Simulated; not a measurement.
# Ru: one candidate structure, part 2 of 3

Where does Ru go from the start given, O type (P6_3/mmc, No. 194)?

DFT PBE, scalar-relativistic, plane waves, PAW. Earlier steps stand in the parts before.

### Step 4. Rough relaxation on the coarse mesh

input.yaml

```yaml
crystal:
  lattice:
    - [2.6913042889, 0.0, 0.0]
    - [-1.3456521444, 2.3307378835, 0.0]
    - [0.0, 0.0, 9.3146407487]
  atoms:
    - { symbol: Ru, position: [0.3333333333, 0.6666666667, 0.1125389929] }
    - { symbol: Ru, position: [0.6666666667, 0.3333333333, 0.6125389929] }
    - { symbol: Ru, position: [0.3333333333, 0.6666666667, 0.3874610071] }
    - { symbol: Ru, position: [0.6666666667, 0.3333333333, 0.8874610071] }
basis:
  ecutwfc: 420
kpoints:
  mp_grid: { grid: [9, 9, 2] }
hamiltonian:
  xc: pbe
scf:
  occupations: { method: gaussian, width: 0.1 }
  lower_state_search: "off"
output:
  forces: true
  stress: true
  eigenvalues: true
relax:
  adjacent_minimum: "off"
  f_tol: 0.04
  max_steps: 70
  cell: { stress_tol: 0.4 }
```

The program printed:

```text
Warning: RAYON_NUM_THREADS=1 ignored (pool sized by the plan → 1); use --threads N
Engine: dft, x86_64-unknown-linux-gnu
Pseudopotentials: kind: paw
Pseudopotential: Ru, paw, valence charge 16, recommended cutoff 420 eV (normal), Ru.paw
Functional definition: PBE
  parameter kappa = 0.804
  parameter beta = 0.06672455060314922
  exchange = pbe_x(kappa = kappa, mu = beta*pi^2/3)
  correlation = pbe_c(beta = beta)
Crystal: 4 atoms, lattice volume = 58.428 Å³
Basis set: ecut = 420 eV, 1153 PW (Γ), exchange–correlation on 36×36×128 points (8 copies of the dense FFT grid, shifted against one another)
Bands: 39, of which v1, the nominal top of the filled ones, is band 32 counted from 1 (31 counted from 0)
Symmetry: 24 space group operations
Space group: P63/mmc (ITA 194), of the structure as read, at distance tolerance 3.9e-5 Å
k-points: 24 of 162
Non-local potential: Ru, projectors of the file, l = 0: 3, l = 1: 2, l = 2: 2, l = 3: 1
PAW form: soft (Blöchl's): semilocal exchange-correlation on the pseudo side does not see the compensation charge
PAW one-centre angular grid: Ru, 590 points (default); XC on 64 Gauss nodes
Initial density: superposition of atomic densities (neutral atoms: chi_scale 0, normalization atom), corrected by the library's trained network
Initial wavefunctions: pseudopotential atomic-orbital guess
Functional: x = pbe(κ = 0.804, μ = 0.2195149727645171), c = pbe(β = 0.06672455060314922)
SCF iter   1: F=—  HF=-23512.942392 eV  |F-HF|=—  |Δ(HF+E_count)|=         —  Δρ=1.47e-2  dr2=4.32e-2  ethr=1.77e-3  ⟨swp⟩=5.3  Hψ=3236  notcnv=0
preconditioner: auto → Kerker (q_TF=auto, 2.770 Å⁻¹)  [metal: Δε(μ)=0.043 eV  Ē_g=4.919 eV  σ=0.100 eV  W_gap=0.24  n_scr=14 (ndim 8)  ℏωp=27.5 eV  f_vac=0.000  D(μ)=5.17/eV (n_scr^D=64)]
SCF iter   2: F=—  HF=-23512.937281 eV  |F-HF|=—  |Δ(HF+E_count)|=   5.11e-3  Δρ=7.53e-3  dr2=1.27e-2  ethr=6.75e-5  ⟨swp⟩=1.9  Hψ=1365  notcnv=0
SCF iter   3: F=—  HF=-23512.935526 eV  |F-HF|=—  |Δ(HF+E_count)|=   1.75e-3  Δρ=1.01e-3  dr2=2.97e-4  ethr=1.99e-5  ⟨swp⟩=2.4  Hψ=1488  notcnv=0
SCF iter   4: F=—  HF=-23512.935512 eV  |F-HF|=—  |Δ(HF+E_count)|=   1.41e-5  Δρ=1.59e-4  dr2=1.30e-5  ethr=4.64e-7  ⟨swp⟩=2.5  Hψ=1631  notcnv=0
SCF iter   5: F=—  HF=-23512.935535 eV  |F-HF|=—  |Δ(HF+E_count)|=   2.34e-5  Δρ=4.45e-5  dr2=1.18e-6  ethr=2.03e-8  ⟨swp⟩=2.1  Hψ=1306  notcnv=0
SCF iter   6: F=-23512.935535 eV  HF=-23512.935535 eV  |F-HF|=3.09e-8  |Δ(HF+E_count)|=   1.64e-8  Δρ=1.10e-5  dr2=7.41e-8  ethr=1.56e-10  ⟨swp⟩=5.8  Hψ=4187  notcnv=0
SCF 1 converged in 6 iterations: F = -23512.935535 eV  dr2 = 7.41e-8
relax step   1: F+E_penalty+E_count = -23512.93553513 eV  Δ(F+E_penalty+E_count) = +0.000e0 eV  max|allowed force component| = 8.341e-2 eV/Å  Δτ_max = 0.0000 Å  P = -0.703 GPa  Ω = 58.428 Å³  (6 SCF iters, dr2 threshold 1.00e-7 eV, accepted)
Crystal: 4 atoms, lattice volume = 58.044 Å³
Initial density: handed on by an earlier stage of this run
Initial wavefunctions: those handed on with the density
iter 1 solved again at ethr=3.94e-7 eV; its pass at ethr=3.10e-3 eV (dr2=2.52e-4 eV) is discarded
SCF iter   1: F=—  HF=-23512.936828 eV  |F-HF|=—  |Δ(HF+E_count)|=         —  Δρ=6.53e-4  dr2=2.41e-4  ethr=3.94e-7  ⟨swp⟩=2.0  Hψ=3925  notcnv=0
preconditioner: auto → Kerker (q_TF=auto, 2.773 Å⁻¹)  [metal: Δε(μ)=0.027 eV  Ē_g=4.957 eV  σ=0.100 eV  W_gap=0.15  n_scr=14 (ndim 8)  ℏωp=27.6 eV  f_vac=0.000  D(μ)=5.27/eV (n_scr^D=64)]
SCF iter   2: F=—  HF=-23512.936823 eV  |F-HF|=—  |Δ(HF+E_count)|=   5.19e-6  Δρ=3.90e-4  dr2=1.05e-4  ethr=3.77e-7  ⟨swp⟩=1.0  Hψ=936  notcnv=0
SCF iter   3: F=—  HF=-23512.936809 eV  |F-HF|=—  |Δ(HF+E_count)|=   1.39e-5  Δρ=5.13e-5  dr2=3.82e-6  ethr=1.64e-7  ⟨swp⟩=2.0  Hψ=1311  notcnv=0
iter 4 did not close the SCF: its close was put off for the readings that it lacked (scf_convergence_deferred on its scf_iter line)
SCF iter   4: F=-23512.936808 eV  HF=-23512.936808 eV  |F-HF|=1.46e-8  |Δ(HF+E_count)|=   7.46e-7  Δρ=2.32e-5  dr2=2.07e-7  ethr=5.96e-9  ⟨swp⟩=2.0  Hψ=1325  notcnv=0
iter 5 did not close the SCF: its close was put off for the readings that it lacked (scf_convergence_deferred on its scf_iter line)
SCF iter   5: F=-23512.936808 eV  HF=-23512.936808 eV  |F-HF|=9.36e-9  |Δ(HF+E_count)|=   1.82e-8  Δρ=5.51e-6  dr2=2.36e-8  ethr=3.24e-10  ⟨swp⟩=1.5  Hψ=1230  notcnv=0
SCF iter   6: F=-23512.936808 eV  HF=-23512.936808 eV  |F-HF|=4.51e-10  |Δ(HF+E_count)|=   1.75e-9  Δρ=2.21e-6  dr2=1.62e-9  ethr=3.69e-11  ⟨swp⟩=2.0  Hψ=2761  notcnv=0
SCF 2 converged in 6 iterations: F = -23512.936808 eV  dr2 = 1.62e-9
relax step   2: F+E_penalty+E_count = -23512.93680838 eV  Δ(F+E_penalty+E_count) = -1.273e-3 eV  max|allowed force component| = 5.672e-2 eV/Å  Δτ_max = 0.0046 Å  P = +0.821 GPa  Ω = 58.044 Å³  energy of the carried Pulay correction = +1.621e-4 eV  (6 SCF iters, dr2 threshold 4.00e-7 eV, accepted)
Crystal: 4 atoms, lattice volume = 58.153 Å³
iter 1 solved again at ethr=7.39e-8 eV; its pass at ethr=3.10e-3 eV (dr2=4.73e-5 eV) is discarded
SCF iter   1: F=—  HF=-23512.937396 eV  |F-HF|=—  |Δ(HF+E_count)|=         —  Δρ=2.40e-4  dr2=4.93e-5  ethr=7.39e-8  ⟨swp⟩=2.1  Hψ=3841  notcnv=0
preconditioner: auto → Kerker (q_TF=auto, 2.772 Å⁻¹)  [metal: Δε(μ)=0.014 eV  Ē_g=4.942 eV  σ=0.100 eV  W_gap=0.08  n_scr=14 (ndim 8)  ℏωp=27.5 eV  f_vac=0.000  D(μ)=5.25/eV (n_scr^D=64)]
SCF iter   2: F=—  HF=-23512.937399 eV  |F-HF|=—  |Δ(HF+E_count)|=   3.64e-6  Δρ=1.44e-4  dr2=1.91e-5  ethr=7.39e-8  ⟨swp⟩=1.0  Hψ=936  notcnv=0
SCF iter   3: F=—  HF=-23512.937395 eV  |F-HF|=—  |Δ(HF+E_count)|=   3.73e-6  Δρ=1.81e-5  dr2=4.07e-7  ethr=2.98e-8  ⟨swp⟩=2.0  Hψ=1317  notcnv=0
iter 4 did not close the SCF: its close was put off for the readings that it lacked (scf_convergence_deferred on its scf_iter line)
SCF iter   4: F=-23512.937395 eV  HF=-23512.937395 eV  |F-HF|=8.91e-9  |Δ(HF+E_count)|=   8.21e-8  Δρ=6.54e-6  dr2=2.30e-8  ethr=6.37e-10  ⟨swp⟩=2.0  Hψ=1322  notcnv=0
iter 5 did not close the SCF: its close was put off for the readings that it lacked (scf_convergence_deferred on its scf_iter line)
SCF iter   5: F=-23512.937395 eV  HF=-23512.937395 eV  |F-HF|=1.26e-9  |Δ(HF+E_count)|=   4.07e-9  Δρ=1.89e-6  dr2=2.48e-9  ethr=3.59e-11  ⟨swp⟩=2.5  Hψ=1447  notcnv=0
SCF iter   6: F=-23512.937395 eV  HF=-23512.937395 eV  |F-HF|=3.64e-12  |Δ(HF+E_count)|=  3.86e-10  Δρ=4.82e-7  dr2=1.03e-10  ethr=3.88e-12  ⟨swp⟩=1.6  Hψ=2508  notcnv=0
SCF 3 converged in 6 iterations: F = -23512.937395 eV  dr2 = 1.03e-10
relax step   3: F+E_penalty+E_count = -23512.93739533 eV  Δ(F+E_penalty+E_count) = -5.869e-4 eV  max|allowed force component| = 3.678e-2 eV/Å  Δτ_max = 0.0011 Å  P = +0.245 GPa  Ω = 58.153 Å³  energy of the carried Pulay correction = +1.160e-4 eV  (6 SCF iters, dr2 threshold 4.00e-7 eV, accepted)
Initial wavefunctions: pseudopotential atomic-orbital guess (no wavefunctions were taken with the density)
iter 1 solved again at ethr=9.10e-8 eV; its pass at ethr=3.10e-3 eV (dr2=5.82e-5 eV) is discarded
SCF iter   1: F=—  HF=-23512.937260 eV  |F-HF|=—  |Δ(HF+E_count)|=         —  Δρ=1.53e-5  dr2=2.25e-8  ethr=9.10e-8  ⟨swp⟩=3.2  Hψ=5793  notcnv=0
preconditioner: auto → Kerker (q_TF=auto, 2.772 Å⁻¹)  [metal: Δε(μ)=0.014 eV  Ē_g=4.943 eV  σ=0.100 eV  W_gap=0.08  n_scr=14 (ndim 8)  ℏωp=27.5 eV  f_vac=0.000  D(μ)=5.25/eV (n_scr^D=64)]
SCF iter   2: F=—  HF=-23512.937270 eV  |F-HF|=—  |Δ(HF+E_count)|=   9.37e-6  Δρ=7.96e-6  dr2=5.82e-9  ethr=3.51e-11  ⟨swp⟩=2.9  Hψ=1915  notcnv=0
iter 3 did not close the SCF: its close was put off for the readings that it lacked (scf_convergence_deferred on its scf_iter line)
SCF iter   3: F=-23512.937270 eV  HF=-23512.937270 eV  |F-HF|=1.24e-10  |Δ(HF+E_count)|=   1.58e-9  Δρ=8.84e-7  dr2=2.49e-10  ethr=9.10e-12  ⟨swp⟩=2.0  Hψ=1710  notcnv=0
iter 4 did not close the SCF: its close was put off for the readings that it lacked (scf_convergence_deferred on its scf_iter line)
SCF iter   4: F=-23512.937270 eV  HF=-23512.937270 eV  |F-HF|=2.55e-11  |Δ(HF+E_count)|=  1.46e-11  Δρ=3.48e-7  dr2=3.86e-11  ethr=1.00e-12  ⟨swp⟩=1.0  Hψ=936  notcnv=0
iter 5 did not close the SCF: its close was put off for the readings that it lacked (scf_convergence_deferred on its scf_iter line)
SCF iter   5: F=-23512.937270 eV  HF=-23512.937270 eV  |F-HF|=7.28e-12  |Δ(HF+E_count)|=  7.28e-12  Δρ=5.46e-8  dr2=1.33e-12  ethr=1.00e-12  ⟨swp⟩=1.0  Hψ=936  notcnv=0
iter 6 did not close the SCF: its close was put off for the readings that it lacked (scf_convergence_deferred on its scf_iter line)
SCF iter   6: F=-23512.937270 eV  HF=-23512.937270 eV  |F-HF|=0.00e0  |Δ(HF+E_count)|=    0.00e0  Δρ=1.11e-8  dr2=6.89e-14  ethr=1.00e-12  ⟨swp⟩=1.0  Hψ=936  notcnv=0
SCF iter   7: F=-23512.937270 eV  HF=-23512.937270 eV  |F-HF|=3.64e-12  |Δ(HF+E_count)|=    0.00e0  Δρ=2.74e-9  dr2=4.61e-15  ethr=1.00e-12  ⟨swp⟩=1.0  Hψ=1979  notcnv=0
SCF 4 converged in 7 iterations: F = -23512.937270 eV  dr2 = 4.61e-15
relax step   4: F+E_penalty+E_count = -23512.93726984 eV  Δ(F+E_penalty+E_count) = +1.255e-4 eV  max|allowed force component| = 3.679e-2 eV/Å  Δτ_max = 0.0000 Å  P = +0.249 GPa  Ω = 58.153 Å³  stress off target by 3.33e-1 GPa  SCF on the basis re-selected at this cell (its energy is not comparable with the rows above)  (7 SCF iters)
basis re-selected at this cell: Δ(F+E_penalty+E_count) = +1.255e-4 eV, ΔP = +0.003 GPa vs the last step (what re-selecting the basis moved, of the pressure what is left beyond the Pulay correction that the steps carried, after the strain that the cell walked since its last selection, with what the two solves' SCF thresholds leave and, on support functions, any second-order correction that the steps lacked; it is no measure of the basis error at this ecutwfc). This SCF's stress stands 3.33e-1 GPa from its target on what of the cell is left free (relax.cell.stress_tol is 4.00e-1 GPa) and its largest allowed force component is 3.68e-2 eV/Å (relax.f_tol is 4.00e-2 eV/Å): within both
SCF converged after 7 iterations
Free energy (F): -23512.937270 eV
Harris-Foulkes:  -23512.937270 eV  (|F-HF|=3.64e-12)
Internal energy: -23512.910997 eV  (E = F + TS)
E sigma→0 (E₀):  -23512.924133 eV
Entropy (-TS):   -0.026273 eV (-6.568 meV/atom)
Fermi energy:    21.597073 eV
--- Per-component energies (eV) ---
  E_band       = -319.434160
  E_kinetic    = 2057.614787
  E_local      = -5527.366410  (includes V_loc(G=0)·N_el)
  E_nonlocal   = 1375.604541
  E_hartree    = 1809.201158
  E_xc         = -760.661022
  E_vxc        = -954.792865  (∫ρ·V_xc dr)
  E_paw        = -13844.338782  (= ΣΔE_a)
  E_vpaw       = -888.895781  (= ΣTr[D̂ρ^β])
  E_aug_tail   = -0.000753  (compensation charges beyond the density's cutoff)
  E_ewald      = -8622.964515
  E_smearing   = -0.026273  (= −TS)
  E_closure    = 0.000000  (closes the sum)
  Σ components = -23512.937270   (vs F -23512.937270, Δ=0.00e0)
--- Forces (eV/Å), atoms counted from 1 ---
  atom   1  Ru    -0.00000000    -0.00000000     0.03678937
  atom   2  Ru     0.00000000     0.00000000     0.03678937
  atom   3  Ru    -0.00000000    -0.00000000    -0.03678937
  atom   4  Ru     0.00000000     0.00000000    -0.03678937
  max |Σ_I F_I| component: 6.94e-18 eV/Å
--- Stress (GPa, compression-positive) ---
        0.333286      -0.000000      -0.000000
       -0.000000       0.333286       0.000000
       -0.000000       0.000000       0.079834
  P = ⅓ Tr σ = 0.2488 GPa (2.488 kbar)
--- Band table (eV; the first three rows and the last of 24) ---
  k-point 0: bands = ["-51.3107", "-51.2559", "-51.1901", "-51.1341", "-21.7473", "-21.3023", "-21.1074", "-20.8668", "-20.8668", "-20.8275", "-20.8275", "-20.7684", "-20.7684", "-20.7285", "-20.7285", "-20.6382", "14.0991", "15.4541", "15.6231", "16.2520", "17.8914", "17.9737", "19.0897", "19.0897", "19.2713", "19.2713", "19.3584", "19.3584", "19.6133", "19.6133", "20.1647", "20.9843", "20.9843", "21.9301", "21.9301", "22.1033", "22.1033", "22.2080", "23.3223"]
  k-point 1: bands = ["-51.2893", "-51.2893", "-51.1561", "-51.1561", "-21.5967", "-21.5967", "-20.8510", "-20.8510", "-20.8510", "-20.8510", "-20.8009", "-20.8009", "-20.7446", "-20.7446", "-20.7446", "-20.7446", "14.6192", "14.6192", "15.9390", "15.9390", "18.1596", "18.1596", "19.1889", "19.1889", "19.1889", "19.1889", "19.4610", "19.4610", "19.4610", "19.4610", "20.9981", "20.9981", "21.2911", "21.2911", "21.2911", "21.2911", "22.8924", "22.8924", "22.8924"]
  k-point 2: bands = ["-51.2940", "-51.2394", "-51.1797", "-51.1240", "-21.7206", "-21.2844", "-21.1362", "-20.9361", "-20.9333", "-20.8943", "-20.8604", "-20.8546", "-20.8119", "-20.7859", "-20.7455", "-20.6310", "14.5453", "15.8592", "16.0243", "16.6497", "17.6283", "17.9937", "18.7831", "19.0520", "19.2757", "19.3950", "19.4351", "19.5292", "19.6929", "19.9201", "20.0400", "20.1256", "20.8773", "21.1225", "21.5932", "21.8191", "22.1329", "23.3639", "23.4397"]
  k-point 23: bands = ["-51.1190", "-51.1190", "-51.0658", "-51.0658", "-21.5021", "-21.5021", "-21.4588", "-21.4588", "-21.4443", "-21.4443", "-21.2404", "-21.2404", "-21.1100", "-21.1100", "-20.7898", "-20.7898", "16.9118", "16.9118", "17.4050", "17.4050", "17.6951", "17.6951", "18.3739", "18.3739", "18.4227", "18.4227", "20.1654", "20.1654", "20.3083", "20.3083", "21.2886", "21.2886", "21.6753", "21.6753", "23.4328", "23.4328", "29.3319", "29.3319", "29.7299"]
--- Relaxed structure (3 steps of the walk, 3 accepted, 1 SCFs on fresh bases) ---
  F+E_penalty+E_count = -23512.93726984 eV   max|allowed force component| = 3.679e-2 eV/Å   (the final SCF, on the basis selected at the relaxed cell)
  cell:  # Å, volume = 58.1531 Å³
    - [2.6869569607854764, -2.882088997576052e-11, 0.0]
    - [-1.3434784803677788, 2.326972986930061, 0.0]
    - [0.0, 0.0, 9.300804906475285]
  atoms:
    - { symbol: Ru, position: [0.33333333333333337, 0.6666666666666667, 0.11315215349595767] }
    - { symbol: Ru, position: [0.6666666666666667, 0.33333333333333337, 0.6131521534959579] }
    - { symbol: Ru, position: [0.33333333333333337, 0.6666666666666667, 0.38684784650404247] }
    - { symbol: Ru, position: [0.6666666666666667, 0.33333333333333337, 0.8868478465040425] }
```

It took 6.3 s on 1 thread of an x86-64 CPU, shared host; peak memory 0.41 GiB.

Relaxation path:

| step | E - E(step 1) (eV/cell) | largest force component (eV/Å) | pressure (GPa) | volume (Å³) |
| --- | --- | --- | --- | --- |
| 1 | 0.0000 | 0.0834 | -0.70 | 58.43 |
| 2 | -0.0013 | 0.0567 | 0.82 | 58.04 |
| 3 | -0.0019 | 0.0368 | 0.25 | 58.15 |
| 4 | -0.0017 | 0.0368 | 0.25 | 58.15 |

Step 1 is the start. Step 4 repeats the geometry before it on a plane-wave basis chosen anew for that cell, so its energy need not be comparable with the rows above.

|  | before | after | change |
| --- | --- | --- | --- |
| a (Å) | 2.691 | 2.687 | -0.2 % |
| b (Å) | 2.691 | 2.687 | -0.2 % |
| c (Å) | 9.315 | 9.301 | -0.1 % |
| volume (Å³/atom) | 14.61 | 14.54 | -0.5 % |
| shortest distance (Å) | 2.561 | 2.546 | -0.6 % |
| space group (0.01 Å) | P6_3/mmc | P6_3/mmc | same |

Forces and stress were held to the start's 24 operations: a distortion of lower symmetry was not tested.

[end of part 2 of 3]
